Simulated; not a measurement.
# CaC2: from a guess to a relaxed structure, part 2 of 4

Aim: relax a trial structure of CaC2 and see where it ends, then test the end with a random kick.

DFT PBE, scalar-relativistic, plane waves, PAW.

## 5. Kick test: the unmoved cell on a coarse mesh

input.yaml reads:

```yaml
crystal:
  lattice:
    - [-1.853700601, 3.210703623, 0.0]
    - [0.0, 0.0, 4.3585854749]
    - [5.5611018031, 3.210703623, 0.0]
  atoms:
    - { symbol: Ca, position: [0.5, 0.0, 0.5] }
    - { symbol: Ca, position: [0.0, 0.0, 0.0] }
    - { symbol: C, position: [1.0, 0.6434923235, 0.3333333333] }
    - { symbol: C, position: [0.5, 0.6434923235, 0.8333333333] }
    - { symbol: C, position: [1.0, 0.3565076765, 0.3333333333] }
    - { symbol: C, position: [0.5, 0.3565076765, 0.8333333333] }
basis:
  ecutwfc: 420
kpoints:
  mp_grid: { grid: [4, 4, 2] }
hamiltonian:
  xc: pbe
scf:
  occupations: { method: gaussian, width: 0.1 }
  lower_state_search: "off"
output:
  forces: true
  stress: true
  eigenvalues: true
```

Run with:

```sh
$ dft run input.yaml --threads 1 --pin off --max-ram 2048MiB --backend cpu --events-out ev --progress --plain --runs-dir out
```

Standard output, shortened:

```text
[...]
SCF converged after 6 iterations
Free energy (F): -4636.011204 eV
[...]
E sigma→0 (E₀):  -4636.011204 eV
Fermi energy:    5.230320 eV
[...]
--- Forces (eV/Å), atoms counted from 1 ---
  atom   1  Ca    -0.00033584    -0.00019389    -0.00000000
  atom   2  Ca    -0.00033584    -0.00019389    -0.00000000
  atom   3  C      0.00016732     0.00009660    -0.01064607
  atom   4  C      0.00016732     0.00009660    -0.01064607
  atom   5  C      0.00016732     0.00009660     0.01064607
  atom   6  C      0.00016732     0.00009660     0.01064607
[...]
--- Stress (GPa, compression-positive) ---
        0.014850      -0.004618      -0.000000
       -0.004618       0.020183       0.000000
       -0.000000       0.000000      -0.014151
  P = ⅓ Tr σ = 0.0070 GPa (0.070 kbar)
--- Band table (eV; the first three rows and the last of 18) ---
[... band rows left out ...]
[...]
```

It took 3.2 s on 1 thread of Arm Neoverse V2, shared host; peak memory 0.29 GiB.

The cell holds 6 atoms, 2 times the relaxed one.

## 6. Kicked and relaxed without symmetry

Atoms are moved at random (σ = 0.05 Å a coordinate) and the cell is strained at random (σ = 1.5 % a component).

input.yaml reads:

```yaml
crystal:
  lattice:
    - [-1.8879998238, 3.2219934792, 0.0083397111]
    - [0.0200423441, 0.0228927542, 4.3170960877]
    - [5.3700311277, 3.0522707769, 0.0424356402]
  atoms:
    - { symbol: Ca, position: [0.5087282068, -0.0146705611, 0.5015092083] }
    - { symbol: Ca, position: [0.0155323112, 0.0097855303, -0.001016004] }
    - { symbol: C, position: [1.0141770502, 0.6506247098, 0.3250670704] }
    - { symbol: C, position: [0.4852197981, 0.6401497569, 0.8339809797] }
    - { symbol: C, position: [0.9715659352, 0.3493851476, 0.3392259758] }
    - { symbol: C, position: [0.5047766985, 0.3647254165, 0.8345661031] }
basis:
  ecutwfc: 420
kpoints:
  mp_grid: { grid: [4, 4, 2] }
hamiltonian:
  xc: pbe
scf:
  occupations: { method: gaussian, width: 0.1 }
  lower_state_search: "off"
output:
  forces: true
  stress: true
  eigenvalues: true
relax:
  adjacent_minimum: "off"
  f_tol: 0.025
  max_steps: 60
  cell: { stress_tol: 0.25 }
```

Run with:

```sh
$ dft run input.yaml --threads 1 --pin off --max-ram 2048MiB --backend cpu --events-out ev --progress --plain --runs-dir out
```

Standard output:

```text
Warning: RAYON_NUM_THREADS=1 ignored (pool sized by the plan → 1); use --threads N
Engine: dft, aarch64-unknown-linux-gnu
Pseudopotentials: kind: paw
Pseudopotential: Ca, paw, valence charge 10, recommended cutoff 420 eV (normal), Ca.paw
Pseudopotential: C, paw, valence charge 4, recommended cutoff 420 eV (normal), C.paw
Functional definition: PBE
  parameter kappa = 0.804
  parameter beta = 0.06672455060314922
  exchange = pbe_x(kappa = kappa, mu = beta*pi^2/3)
  correlation = pbe_c(beta = beta)
Crystal: 6 atoms, lattice volume = 99.568 Å³
Basis set: ecut = 420 eV, 1947 PW (Γ), exchange–correlation on 50×60×90 points (8 copies of the dense FFT grid, shifted against one another)
Bands: 24, of which v1, the nominal top of the filled ones, is band 18 counted from 1 (17 counted from 0)
Symmetry: 1 space group operations
Space group: P1 (ITA 1), of the structure as read, at distance tolerance 4.6e-5 Å
k-points: 20 of 32 (time reversal used)
Non-local potential: Ca, projectors of the file, l = 0: 3, l = 1: 2, l = 2: 2
Non-local potential: C, projectors of the file, l = 0: 2, l = 1: 2, l = 2: 1
PAW form: soft (Blöchl's): semilocal exchange-correlation on the pseudo side does not see the compensation charge
PAW one-centre angular grid: Ca, 110 points (default); XC on 64 Gauss nodes
PAW one-centre angular grid: C, 110 points (default); XC on 64 Gauss nodes
Initial density: superposition of atomic densities (neutral atoms: chi_scale 0, normalization atom), corrected by the library's trained network
Initial wavefunctions: pseudopotential atomic-orbital guess
Functional: x = pbe(κ = 0.804, μ = 0.2195149727645171), c = pbe(β = 0.06672455060314922)
SCF iter   1: F=—  HF=-4635.667721 eV  |F-HF|=—  |Δ(HF+E_count)|=         —  Δρ=4.67e-3  dr2=4.68e-2  ethr=1.77e-3  ⟨swp⟩=8.6  Hψ=2756  notcnv=0
preconditioner: auto → Resta (q_TF=auto, 2.303 Å⁻¹)  ε∞=3.2  [insulator: Δε(μ)=2.043 eV  Ē_g=14.348 eV  σ=0.100 eV  W_gap=1.00  n_scr=20 (ndim 8)  ℏωp=21.1 eV  f_vac=0.000  D(μ)=0.00/eV (n_scr^D=0)  ε∞_Penn≈3.2]
SCF iter   2: F=—  HF=-4635.665017 eV  |F-HF|=—  |Δ(HF+E_count)|=   2.70e-3  Δρ=1.75e-3  dr2=4.79e-3  ethr=1.30e-4  ⟨swp⟩=2.0  Hψ=855  notcnv=0  defer=27
SCF iter   3: F=—  HF=-4635.668377 eV  |F-HF|=—  |Δ(HF+E_count)|=   3.36e-3  Δρ=8.55e-4  dr2=1.12e-3  ethr=1.33e-5  ⟨swp⟩=2.0  Hψ=596  notcnv=0  defer=27
SCF iter   4: F=—  HF=-4635.669829 eV  |F-HF|=—  |Δ(HF+E_count)|=   1.45e-3  Δρ=6.85e-4  dr2=7.36e-4  ethr=3.11e-6  ⟨swp⟩=2.0  Hψ=624  notcnv=0  defer=27
SCF iter   5: F=—  HF=-4635.669763 eV  |F-HF|=—  |Δ(HF+E_count)|=   6.59e-5  Δρ=1.42e-4  dr2=1.88e-5  ethr=2.05e-6  ⟨swp⟩=2.0  Hψ=623  notcnv=0  defer=27
SCF iter   6: F=—  HF=-4635.669809 eV  |F-HF|=—  |Δ(HF+E_count)|=   4.57e-5  Δρ=3.39e-5  dr2=1.39e-6  ethr=5.23e-8  ⟨swp⟩=2.0  Hψ=769  notcnv=0  defer=29
SCF iter   7: F=-4635.669810 eV  HF=-4635.669810 eV  |F-HF|=8.58e-8  |Δ(HF+E_count)|=   1.26e-6  Δρ=9.52e-6  dr2=9.12e-8  ethr=2.78e-10  ⟨swp⟩=8.9  Hψ=2606  notcnv=0
SCF 1 converged in 7 iterations: F = -4635.669810 eV  dr2 = 9.12e-8
relax step   1: F+E_penalty+E_count = -4635.66981047 eV  Δ(F+E_penalty+E_count) = +0.000e0 eV  max|allowed force component| = 5.600e0 eV/Å  Δτ_max = 0.0000 Å  P = +2.917 GPa  Ω = 99.568 Å³  (7 SCF iters, dr2 threshold 1.00e-7 eV, accepted)
[... from here on, the SCF cycles and remarks between the steps are left out ...]
relax step   2: F+E_penalty+E_count = -4636.04839433 eV  Δ(F+E_penalty+E_count) = -3.786e-1 eV  max|allowed force component| = 1.585e0 eV/Å  Δτ_max = 0.1291 Å  P = -1.826 GPa  Ω = 105.660 Å³  energy of the carried Pulay correction = -7.677e-3 eV  (8 SCF iters, dr2 threshold 6.00e-7 eV, accepted)
relax step   3: F+E_penalty+E_count = -4636.14703720 eV  Δ(F+E_penalty+E_count) = -9.864e-2 eV  max|allowed force component| = 9.829e-1 eV/Å  Δτ_max = 0.0699 Å  P = -1.270 GPa  Ω = 105.031 Å³  energy of the carried Pulay correction = -6.905e-3 eV  (8 SCF iters, dr2 threshold 6.00e-7 eV, accepted)
relax step   4: F+E_penalty+E_count = -4636.19982339 eV  Δ(F+E_penalty+E_count) = -5.279e-2 eV  max|allowed force component| = 4.326e0 eV/Å  Δτ_max = 0.1773 Å  P = -4.769 GPa  Ω = 103.140 Å³  energy of the carried Pulay correction = -4.557e-3 eV  (8 SCF iters, dr2 threshold 6.00e-7 eV, accepted)
relax step   5: F+E_penalty+E_count = -4636.56684764 eV  Δ(F+E_penalty+E_count) = -3.670e-1 eV  max|allowed force component| = 6.361e-1 eV/Å  Δτ_max = 0.1044 Å  P = +0.821 GPa  Ω = 98.719 Å³  energy of the carried Pulay correction = +1.107e-3 eV  (7 SCF iters, dr2 threshold 6.00e-7 eV, accepted)
relax step   6: F+E_penalty+E_count = -4636.63626352 eV  Δ(F+E_penalty+E_count) = -6.942e-2 eV  max|allowed force component| = 2.250e-1 eV/Å  Δτ_max = 0.0824 Å  P = -0.006 GPa  Ω = 100.494 Å³  energy of the carried Pulay correction = -1.197e-3 eV  (8 SCF iters, dr2 threshold 6.00e-7 eV, accepted)
relax step   7: F+E_penalty+E_count = -4636.64218685 eV  Δ(F+E_penalty+E_count) = -5.923e-3 eV  max|allowed force component| = 9.870e-1 eV/Å  Δτ_max = 0.0560 Å  P = +0.647 GPa  Ω = 100.315 Å³  energy of the carried Pulay correction = -9.659e-4 eV  (7 SCF iters, dr2 threshold 6.00e-7 eV, accepted)
relax step   8: F+E_penalty+E_count = -4635.99169452 eV  Δ(F+E_penalty+E_count) = +6.505e-1 eV  max|allowed force component| = 5.538e0 eV/Å  Δτ_max = 0.1957 Å  P = -6.582 GPa  Ω = 98.427 Å³  energy of the carried Pulay correction = +1.491e-3 eV  (8 SCF iters, dr2 threshold 6.00e-7 eV, rejected (line search))
relax step   9: F+E_penalty+E_count = -4636.68502609 eV  Δ(F+E_penalty+E_count) = -4.284e-2 eV  max|allowed force component| = 2.990e-1 eV/Å  Δτ_max = 0.0978 Å  P = -0.463 GPa  Ω = 98.602 Å³  energy of the carried Pulay correction = +1.261e-3 eV  (11 SCF iters, accepted)
relax step  10: F+E_penalty+E_count = -4636.71293028 eV  Δ(F+E_penalty+E_count) = -2.790e-2 eV  max|allowed force component| = 2.148e-1 eV/Å  Δτ_max = 0.0986 Å  P = -0.049 GPa  Ω = 97.449 Å³  energy of the carried Pulay correction = +2.782e-3 eV  (8 SCF iters, dr2 threshold 6.00e-7 eV, accepted)
relax step  11: F+E_penalty+E_count = -4636.56567907 eV  Δ(F+E_penalty+E_count) = +1.473e-1 eV  max|allowed force component| = 2.704e0 eV/Å  Δτ_max = 0.1224 Å  P = +4.252 GPa  Ω = 97.473 Å³  energy of the carried Pulay correction = +2.750e-3 eV  (8 SCF iters, dr2 threshold 6.00e-7 eV, rejected (line search))
relax step  12: F+E_penalty+E_count = -4636.72517559 eV  Δ(F+E_penalty+E_count) = -1.225e-2 eV  max|allowed force component| = 9.078e-2 eV/Å  Δτ_max = 0.0612 Å  P = -0.144 GPa  Ω = 97.633 Å³  energy of the carried Pulay correction = +2.538e-3 eV  (10 SCF iters, accepted)
relax step  13: F+E_penalty+E_count = -4636.72901641 eV  Δ(F+E_penalty+E_count) = -3.841e-3 eV  max|allowed force component| = 5.683e-2 eV/Å  Δτ_max = 0.0475 Å  P = +0.002 GPa  Ω = 97.503 Å³  energy of the carried Pulay correction = +2.711e-3 eV  (7 SCF iters, dr2 threshold 5.15e-7 eV, accepted)
relax step  14: F+E_penalty+E_count = -4636.73041594 eV  Δ(F+E_penalty+E_count) = -1.400e-3 eV  max|allowed force component| = 2.184e-1 eV/Å  Δτ_max = 0.0625 Å  P = +0.197 GPa  Ω = 97.518 Å³  energy of the carried Pulay correction = +2.690e-3 eV  (7 SCF iters, dr2 threshold 2.02e-7 eV, accepted)
relax step  15: F+E_penalty+E_count = -4636.43004598 eV  Δ(F+E_penalty+E_count) = +3.004e-1 eV  max|allowed force component| = 2.919e0 eV/Å  Δτ_max = 0.1444 Å  P = -3.438 GPa  Ω = 95.597 Å³  energy of the carried Pulay correction = +5.264e-3 eV  (8 SCF iters, dr2 threshold 6.00e-7 eV, rejected (line search))
relax step  16: F+E_penalty+E_count = -4636.73555468 eV  Δ(F+E_penalty+E_count) = -5.139e-3 eV  max|allowed force component| = 1.302e-1 eV/Å  Δτ_max = 0.0722 Å  P = -0.152 GPa  Ω = 97.525 Å³  energy of the carried Pulay correction = +2.682e-3 eV  (11 SCF iters, accepted)
relax step  17: F+E_penalty+E_count = -4636.74163670 eV  Δ(F+E_penalty+E_count) = -6.082e-3 eV  max|allowed force component| = 2.598e-1 eV/Å  Δτ_max = 0.0844 Å  P = -0.029 GPa  Ω = 97.186 Å³  energy of the carried Pulay correction = +3.131e-3 eV  (7 SCF iters, dr2 threshold 6.00e-7 eV, accepted)
relax step  18: F+E_penalty+E_count = -4636.75464764 eV  Δ(F+E_penalty+E_count) = -1.301e-2 eV  max|allowed force component| = 1.846e-1 eV/Å  Δτ_max = 0.1266 Å  P = -0.390 GPa  Ω = 97.751 Å³  energy of the carried Pulay correction = +2.381e-3 eV  (8 SCF iters, dr2 threshold 6.00e-7 eV, accepted)
relax step  19: F+E_penalty+E_count = -4636.76454475 eV  Δ(F+E_penalty+E_count) = -9.897e-3 eV  max|allowed force component| = 1.677e-2 eV/Å  Δτ_max = 0.0745 Å  P = -0.001 GPa  Ω = 97.630 Å³  energy of the carried Pulay correction = +2.542e-3 eV  (8 SCF iters, dr2 threshold 6.00e-7 eV, accepted)
relax step  20: F+E_penalty+E_count = -4636.74751739 eV  Δ(F+E_penalty+E_count) = +1.703e-2 eV  max|allowed force component| = 9.016e-1 eV/Å  Δτ_max = 0.0433 Å  P = -1.297 GPa  Ω = 97.547 Å³  energy of the carried Pulay correction = +2.652e-3 eV  (9 SCF iters, rejected (line search))
relax step  21: F+E_penalty+E_count = -4636.76426410 eV  Δ(F+E_penalty+E_count) = +2.806e-4 eV  max|allowed force component| = 2.403e-1 eV/Å  Δτ_max = 0.0211 Å  P = +0.142 GPa  Ω = 97.634 Å³  energy of the carried Pulay correction = +2.537e-3 eV  (9 SCF iters, rejected (line search))
relax step  22: F+E_penalty+E_count = -4636.76491432 eV  Δ(F+E_penalty+E_count) = -3.696e-4 eV  max|allowed force component| = 4.894e-2 eV/Å  Δτ_max = 0.0103 Å  P = -0.003 GPa  Ω = 97.646 Å³  energy of the carried Pulay correction = +2.520e-3 eV  (8 SCF iters, accepted)
relax step  23: F+E_penalty+E_count = -4636.76526264 eV  Δ(F+E_penalty+E_count) = -3.483e-4 eV  max|allowed force component| = 1.646e-3 eV/Å  Δτ_max = 0.0113 Å  P = +0.014 GPa  Ω = 97.608 Å³  energy of the carried Pulay correction = +2.571e-3 eV  (6 SCF iters, dr2 threshold 1.50e-7 eV, accepted)
relax step  24: F+E_penalty+E_count = -4636.79156211 eV  Δ(F+E_penalty+E_count) = -2.630e-2 eV  max|allowed force component| = 9.673e-3 eV/Å  Δτ_max = 0.0000 Å  P = +0.290 GPa  Ω = 97.608 Å³  stress off target by 6.58e-1 GPa  SCF on the basis re-selected at this cell (its energy is not comparable with the rows above)  (6 SCF iters)
relax step  25: F+E_penalty+E_count = -4636.79099824 eV  Δ(F+E_penalty+E_count) = +5.639e-4 eV  max|allowed force component| = 5.248e-2 eV/Å  Δτ_max = 0.0139 Å  P = -0.518 GPa  Ω = 98.976 Å³  energy of the carried Pulay correction = -1.723e-3 eV  (6 SCF iters, dr2 threshold 6.00e-7 eV, accepted)
relax step  26: F+E_penalty+E_count = -4636.79334520 eV  Δ(F+E_penalty+E_count) = -2.347e-3 eV  max|allowed force component| = 3.860e-3 eV/Å  Δτ_max = 0.0095 Å  P = +0.004 GPa  Ω = 98.238 Å³  energy of the carried Pulay correction = -7.872e-4 eV  (6 SCF iters, dr2 threshold 6.00e-7 eV, accepted)
relax step  27: F+E_penalty+E_count = -4636.79420048 eV  Δ(F+E_penalty+E_count) = -8.553e-4 eV  max|allowed force component| = 3.899e-3 eV/Å  Δτ_max = 0.0000 Å  P = +0.016 GPa  Ω = 98.238 Å³  stress off target by 5.70e-2 GPa  SCF on the basis re-selected at this cell (its energy is not comparable with the rows above)  (5 SCF iters)
basis re-selected at this cell: Δ(F+E_penalty+E_count) = -8.553e-4 eV, ΔP = +0.012 GPa vs the last step (what re-selecting the basis moved, of the pressure what is left beyond the Pulay correction that the steps carried, after the strain that the cell walked since its last selection, with what the two solves' SCF thresholds leave and, on support functions, any second-order correction that the steps lacked; it is no measure of the basis error at this ecutwfc). This SCF's stress stands 5.70e-2 GPa from its target on what of the cell is left free (relax.cell.stress_tol is 2.50e-1 GPa) and its largest allowed force component is 3.90e-3 eV/Å (relax.f_tol is 2.50e-2 eV/Å): within both
SCF converged after 5 iterations
Free energy (F): -4636.794200 eV
Harris-Foulkes:  -4636.794200 eV  (|F-HF|=7.77e-10)
Internal energy: -4636.794200 eV  (E = F + TS)
E sigma→0 (E₀):  -4636.794200 eV
Fermi energy:    5.741194 eV
--- Per-component energies (eV) ---
  E_band       = -309.547331
  E_kinetic    = 901.873132
  E_local      = -1971.636096  (includes V_loc(G=0)·N_el)
  E_nonlocal   = 239.304512
  E_hartree    = 625.672044
  E_xc         = -464.396151
  E_vxc        = -576.925189  (∫ρ·V_xc dr)
  E_paw        = -2111.925717  (= ΣΔE_a)
  E_vpaw       = -153.507545  (= ΣTr[D̂ρ^β])
  E_aug_tail   = 0.000013  (compensation charges beyond the density's cutoff)
  E_ewald      = -1855.685938
  E_smearing   = -0.000000  (= −TS)
  E_closure    = -0.000000  (closes the sum)
  Σ components = -4636.794200   (vs F -4636.794200, Δ=0.00e0)
--- Forces (eV/Å), atoms counted from 1 ---
  atom   1  Ca     0.00131966     0.00344208     0.00171806
  atom   2  Ca     0.00188612    -0.00195539    -0.00140421
  atom   3  C     -0.00135401    -0.00150908    -0.00246068
  atom   4  C     -0.00095417     0.00389876    -0.00085440
  atom   5  C      0.00113863    -0.00365974    -0.00032977
  atom   6  C     -0.00203149    -0.00021587     0.00333315
  max |Σ_I F_I| component: 4.74e-6 eV/Å
--- Stress (GPa, compression-positive) ---
        0.030370       0.042575       0.016240
        0.042575      -0.011209      -0.028203
        0.016239      -0.028202       0.027610
  P = ⅓ Tr σ = 0.0156 GPa (0.156 kbar)
--- Band table (eV; the first three rows and the last of 20) ---
  k-point 0: bands = ["-34.3761", "-34.3669", "-15.5145", "-15.3984", "-15.3750", "-15.3735", "-15.2847", "-15.2692", "-7.9258", "-7.5715", "0.6363", "2.1926", "2.4147", "3.2136", "3.6239", "3.7067", "3.7736", "3.9409", "7.0130", "7.1249", "9.5153", "9.5445", "10.3760", "10.4578"]
  k-point 1: bands = ["-34.3715", "-34.3715", "-15.4480", "-15.4480", "-15.3831", "-15.3831", "-15.2776", "-15.2775", "-7.7510", "-7.7501", "1.2020", "1.2028", "2.9277", "2.9277", "3.7275", "3.7284", "3.8645", "3.8653", "7.3926", "7.3928", "8.8913", "8.8921", "10.4523", "10.4527"]
  k-point 2: bands = ["-34.3702", "-34.3614", "-15.4956", "-15.3964", "-15.3849", "-15.3769", "-15.3589", "-15.3349", "-7.7188", "-7.5071", "0.5444", "1.4570", "1.8665", "3.0291", "3.4451", "3.6403", "3.8623", "4.3182", "7.8322", "8.2762", "8.6259", "9.8153", "10.4151", "10.7429"]
  k-point 19: bands = ["-34.3551", "-34.3550", "-15.4726", "-15.4725", "-15.4420", "-15.4420", "-15.3732", "-15.3732", "-7.4344", "-7.4334", "0.5021", "0.5023", "2.2211", "2.2215", "3.0546", "3.0557", "4.1771", "4.1780", "8.4157", "8.4161", "10.2545", "10.2560", "11.1342", "11.1348"]
--- Relaxed structure (25 steps of the walk, 20 accepted, 2 SCFs on fresh bases) ---
  F+E_penalty+E_count = -4636.79420048 eV   max|allowed force component| = 3.899e-3 eV/Å   (the final SCF, on the basis selected at the relaxed cell)
  cell:  # Å, volume = 98.2382 Å³
    - [-1.9514063540192563, 3.380079489784699, -0.1889972201895289]
    - [0.11018908647934952, -0.18628387753435585, 3.668211719829506]
    - [5.960081958635437, 3.4396270542946588, -0.004494606637731623]
  atoms:
    - { symbol: Ca, position: [0.531956997944014, -0.06811515138566192, 0.5023874847502948] }
    - { symbol: Ca, position: [-0.03190938743142547, 0.0681012975109407, 0.002409843279860708] }
    - { symbol: C, position: [0.9371847078353781, 0.5730904964759228, 0.2818069771107711] }
    - { symbol: C, position: [0.40614993830312573, 0.6431985425568213, 0.882424321752422] }
    - { symbol: C, position: [1.0938108528530046, 0.3568378500753649, 0.38250016554250404] }
    - { symbol: C, position: [0.5628068904959028, 0.4268869647666124, 0.781804540864147] }
```

It took 2 min on 1 thread of Arm Neoverse V2, shared host; peak memory 0.32 GiB.

Step by step:

```
step  E - E(step 1) (eV/cell)  largest force component (eV/Å)  pressure (GPa)  volume (Å³)
   1                   0.0000                          5.6001            2.92        99.57
   2                  -0.3786                          1.5854           -1.83       105.66
   3                  -0.4772                          0.9829           -1.27       105.03
   4                  -0.5300                          4.3258           -4.77       103.14
   5                  -0.8970                          0.6361            0.82        98.72
   6                  -0.9665                          0.2250           -0.01       100.49
   7                  -0.9724                          0.9870            0.65       100.31
   8                  -0.3219                          5.5380           -6.58        98.43
   9                  -1.0152                          0.2990           -0.46        98.60
  10                  -1.0431                          0.2148           -0.05        97.45
  11                  -0.8959                          2.7043            4.25        97.47
  12                  -1.0554                          0.0908           -0.14        97.63
  13                  -1.0592                          0.0568            0.00        97.50
  14                  -1.0606                          0.2184            0.20        97.52
  15                  -0.7602                          2.9186           -3.44        95.60
  16                  -1.0657                          0.1302           -0.15        97.52
  17                  -1.0718                          0.2598           -0.03        97.19
  18                  -1.0848                          0.1846           -0.39        97.75
  19                  -1.0947                          0.0168            0.00        97.63
  20                  -1.0777                          0.9016           -1.30        97.55
  21                  -1.0945                          0.2403            0.14        97.63
  22                  -1.0951                          0.0489            0.00        97.65
  23                  -1.0955                          0.0016            0.01        97.61
  24                  -1.1218                          0.0097            0.29        97.61
  25                  -1.1212                          0.0525           -0.52        98.98
  26                  -1.1235                          0.0039            0.00        98.24
  27                  -1.1244                          0.0039            0.02        98.24
```

Step 1 is the start. Steps 24, 27 each repeat the geometry before them on a plane-wave basis chosen anew, so the energy can jump there without any move. Steps 8, 11, 15, 20, 21 were tried and not accepted.

|  | before | after | change |
| --- | --- | --- | --- |
| a (Å) | 3.734 | 3.908 | +4.6 % |
| b (Å) | 4.317 | 3.675 | -14.9 % |
| c (Å) | 6.177 | 6.881 | +11.4 % |
| α (°) | 89.22 | 90.00 | +0.9 % |
| β (°) | 90.75 | 90.01 | -0.8 % |
| γ (°) | 89.74 | 96.15 | +7.1 % |
| volume (Å³/atom) | 16.59 | 16.37 | -1.3 % |
| shortest distance (Å) | 1.191 | 1.261 | +5.9 % |
| space group (0.01 Å) | P1 | P2_1 | changed |

Change from the reference: -130.5 meV/atom, -5.3 % in volume. At a tolerance of 0.1 Å, which suits this loose relaxation, its space group is P2_1. The end is relaxed again on a finer mesh, to see whether the gain is real.

(Part 2 of 4 ends here.)
